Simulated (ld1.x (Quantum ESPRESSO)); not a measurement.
# Gold: generating and testing a TM potential

Aim: build the potential from the settings below, then test how well it stands in for the atom: other configurations, scattering, ghost states and the plane-wave cutoff that it needs.

Method: ld1.x (Quantum ESPRESSO) 7.5, PBEsol, scalar-relativistic.

## (1) The atom and the settings

The settings as typed:

```
element                 : gold (Au, Z = 79)
type                    : norm-conserving Troullier–Martins (Kleinman–Bylander form)
frozen core             : [Xe] 4f14
valence charge          : 11
reference configuration : 5d8 6s0 6p0 (charge +3)
partial waves           : 6s (bound, empty): rc 2.15 bohr; 6p (bound, empty): rc 2.40 bohr; 5d (bound): rc 1.90 bohr
local potential         : the d channel
core correction         : Bessel-smoothed model core inside 1.15 bohr
```

The outer shells as boxes (Hund's rule for the drawing; the calculation is spin-unpolarised):

```
[Xe] core
4f [↑↓][↑↓][↑↓][↑↓][↑↓][↑↓][↑↓]
5d [↑↓][↑↓][↑↓][↑ ][↑ ]
6s [  ]
6p [  ][  ][  ]
```

The nodes and maxima of the atom's own shells, from an earlier all-electron run, set the scale for the radii.

All-electron outer shells of the reference configuration (PBEsol, scalar-relativistic, ld1.x):

```json
{"shell": "5p", "level (eV)": "-95.71", "outermost node (bohr)": "0.52", "outermost maximum (bohr)": "0.94"}
{"shell": "5d", "level (eV)": "-40.66", "outermost node (bohr)": "0.56", "outermost maximum (bohr)": "1.18"}
{"shell": "6s", "level (eV)": "-33.25", "outermost node (bohr)": "1.09", "outermost maximum (bohr)": "2.05"}
{"shell": "6p", "level (eV)": "-23.49", "outermost node (bohr)": "1.27", "outermost maximum (bohr)": "2.50"}
{"shell": "5f", "level (eV)": "-9.83", "outermost node (bohr)": "0.68", "outermost maximum (bohr)": "3.55"}
```

## (2) The generation run

Au.in reads:

```
 &input
   title='Au', zed=79., rel=1, dft='PBESOL', iswitch=3,
   config='[Xe] 4f14 5d8 6s0 6p0',
   nld=3, rlderiv=2.60, eminld=-5.0, emaxld=5.0, deld=0.02
 /
 &inputp
   pseudotype=2, tm=.true., lloc=2,
   nlcc=.true., new_core_ps=.true., rcore=1.15,
   file_pseudopw='Au.UPF', file_wfcaegen='ae.wfc', file_wfcncgen='nc.wfc', file_beta='beta', file_chi='chi'
 /
3
6S  1  0   0.00   0.00  2.15  2.15  0.0
6P  2  1   0.00   0.00  2.40  2.40  0.0
5D  3  2   8.00   0.00  1.90  1.90  0.0
 &test
   configts(1)='5d8 6s0 6p0'
 /
```

Started as:

```bash
$ ld1.x < Au.in > Au.out
```

The output, Au.out (without the banner and most projector matrices):

```text
     Program LD1 v.7.5
     --------------------------- All-electron run ----------------------------

     Au
     scalar relativistic calculation

     atomic number is 79.00
     dft =PBESOL   lsd =0 sic =0 latt =0  beta=0.20 tr2=1.0E-14
     Exchange-correlation= PBESOL
                           (   1   4  10   8   0   0   0)
     mesh =1279 r(mesh) = 100.03820 a.u. xmin = -7.00 dx = 0.01250
     1 Ry =  13.60569312 eV, c = 137.03599908

     n l     nl                  e(Ry)          e(Ha)          e(eV)
     1 0     1S 1( 2.00)     -5938.4597     -2969.2299    -80796.8605
     2 0     2S 1( 2.00)     -1050.0102      -525.0051    -14286.1164
     2 1     2P 1( 6.00)      -908.0817      -454.0408    -12355.0807
     3 0     3S 1( 2.00)      -249.8733      -124.9367     -3399.7000
     3 1     3P 1( 6.00)      -208.7174      -104.3587     -2839.7445
     4 0     4S 1( 2.00)       -56.3173       -28.1586      -766.2355
     4 1     4P 1( 6.00)       -42.8233       -21.4116      -582.6402
     3 2     3D 1(10.00)      -164.7741       -82.3870     -2241.8655
     5 0     5S 1( 2.00)       -10.6365        -5.3183      -144.7173
     5 1     5P 1( 6.00)        -7.0342        -3.5171       -95.7048
     4 2     4D 1(10.00)       -26.6350       -13.3175      -362.3882
     4 3     4F 1(14.00)        -8.6584        -4.3292      -117.8031
     5 2     5D 1( 8.00)        -2.9883        -1.4941       -40.6577
     6 0     6S 1( 0.00)        -2.4435        -1.2218       -33.2461
     6 1     6P 1( 0.00)        -1.7265        -0.8632       -23.4898

     final scf error:  9.4E-15 reached in  31 iterations

     Etot =  -38008.483989 Ry,  -19004.241994 Ha, -517131.769222 eV

     Ekin =   42535.633780 Ry,   21267.816890 Ha,  578726.780000 eV
     Encl =  -94396.970635 Ry,  -47198.485318 Ha,-1284336.214206 eV
     Eh   =   14564.565982 Ry,    7282.282991 Ha,  198161.015223 eV
     Exc  =    -711.713115 Ry,    -355.856558 Ha,   -9683.350239 eV

     normalization and overlap integrals

     s(1S/1S) =  1.000000  <r> =   0.0169  <r2> =    0.0004  r(max) =   0.0104
     s(2S/2S) =  1.000000  <r> =   0.0711  <r2> =    0.0060  r(max) =   0.0604
     s(2P/2P) =  1.000000  <r> =   0.0643  <r2> =    0.0050  r(max) =   0.0501
     s(3S/3S) =  1.000000  <r> =   0.1839  <r2> =    0.0387  r(max) =   0.1704
     s(3P/3P) =  1.000000  <r> =   0.1852  <r2> =    0.0398  r(max) =   0.1683
     s(4S/4S) =  1.000000  <r> =   0.4071  <r2> =    0.1870  r(max) =   0.3841
     s(4P/4P) =  1.000000  <r> =   0.4337  <r2> =    0.2137  r(max) =   0.4038
     s(3D/3D) =  1.000000  <r> =   0.1677  <r2> =    0.0329  r(max) =   0.1378
     s(5S/5S) =  1.000000  <r> =   0.9235  <r2> =    0.9563  r(max) =   0.8441
     s(5P/5P) =  1.000000  <r> =   1.0619  <r2> =    1.2727  r(max) =   0.9446
     s(4D/4D) =  1.000000  <r> =   0.4585  <r2> =    0.2429  r(max) =   0.4088
     s(4F/4F) =  1.000000  <r> =   0.4983  <r2> =    0.3008  r(max) =   0.3746
     s(5D/5D) =  1.000000  <r> =   1.4331  <r2> =    2.3749  r(max) =   1.1830
     s(6S/6S) =  1.000000  <r> =   2.2698  <r2> =    5.7533  r(max) =   2.0504
     s(6P/6P) =  1.000000  <r> =   2.7827  <r2> =    8.6561  r(max) =   2.5044

     ------------------------ End of All-electron run ------------------------

     --------------------- Generating NC pseudopotential ---------------------

      Generating local pot.: lloc=2, matching radius rcloc =   1.9000

      Computing core charge for nlcc:

       r > 1.15 : true rho core
      Core charge pseudized with two Bessel functions
      Integrated core pseudo-charge :  17.76

      Wfc   6S  rcut= 2.129  Using Troullier-Martins method

      Wfc   6P  rcut= 2.412  Using Troullier-Martins method

     ------------------- End of pseudopotential generation -------------------

     [... the all-electron block is printed once more ...]


     Computing logarithmic derivative in   2.58396
     Computing logarithmic derivative in   2.58396
     Computing the partial wave expansion
     R is outside the sphere for l=    0 j= 0.00
     R is outside the sphere for l=    1 j= 0.00
       no projector for channel:   2

     ---------------------- Testing the pseudopotential ----------------------

     Au
     scalar relativistic calculation

     atomic number is 79.00   valence charge is 11.00
     dft =PBESOL   lsd =0 sic =0 latt =0  beta=0.20 tr2=1.0E-14
     mesh =1279 r(mesh) = 100.03820 xmin = -7.00 dx = 0.01250

     n l     nl             e AE (Ry)        e PS (Ry)    De AE-PS (Ry)
     3 2     5D   1( 8.00)       -2.98828       -2.98829        0.00001
     1 0     6S   1( 0.00)       -2.44354       -2.44355        0.00001
     2 1     6P   1( 0.00)       -1.72646       -1.72647        0.00000

     eps = 1.0E-15  iter = 13

     Etot =  -38008.483989 Ry,  -19004.241994 Ha, -517131.769222 eV
     Etotps =  -101.494862 Ry,     -50.747431 Ha,   -1380.907945 eV

     Ekin =      45.832219 Ry,      22.916110 Ha,     623.579111 eV
     Encl =    -136.038536 Ry,     -68.019268 Ha,   -1850.898577 eV
     Ehrt =      40.165900 Ry,      20.082950 Ha,     546.484906 eV
     Ecxc =     -51.454445 Ry,     -25.727222 Ha,    -700.073385 eV
     (Ecc =     -38.619879 Ry,     -19.309940 Ha,    -525.450226 eV)

     ---------------------- End of pseudopotential test ----------------------
```

Wall time 1.9 s (1 thread of Neoverse-V1, shared host). This counts the later configuration tests of the new file too.

Partial waves on a coarse radial grid (AE all-electron, PS pseudo):

```csv
r (bohr),6p AE,6p PS,6s AE,6s PS
0.120,-0.1437,0.0023,-0.1708,0.0149
0.240,0.0880,0.0091,0.1310,0.0310
0.360,0.2134,0.0206,0.2357,0.0496
0.480,0.0417,0.0368,-0.0426,0.0722
0.600,-0.1787,0.0578,-0.3080,0.1004
0.720,-0.3178,0.0838,-0.4094,0.1362
0.840,-0.3537,0.1148,-0.3582,0.1813
0.960,-0.3070,0.1511,-0.2114,0.2372
1.080,-0.2075,0.1927,-0.0226,0.3046
1.200,-0.0809,0.2395,0.1707,0.3822
1.320,0.0543,0.2913,0.3466,0.4669
1.440,0.1856,0.3474,0.4941,0.5530
1.560,0.3058,0.4066,0.6097,0.6335
1.680,0.4108,0.4669,0.6938,0.7012
1.800,0.4986,0.5257,0.7491,0.7506
1.920,0.5693,0.5799,0.7795,0.7796
2.040,0.6234,0.6264,0.7890,0.7890
2.160,0.6621,0.6626,0.7817,0.7817
2.280,0.6870,0.6870,0.7614,0.7614
2.400,0.6999,0.6999,0.7313,0.7313
2.520,0.7026,0.7026,0.6944,0.6944
2.640,0.6966,0.6966,0.6530,0.6530
2.760,0.6836,0.6836,0.6089,0.6089
2.880,0.6649,0.6649,0.5638,0.5638
3.000,0.6418,0.6418,0.5188,0.5188
3.120,0.6152,0.6152,0.4747,0.4747
```

(Continued in part 2 of 2.)
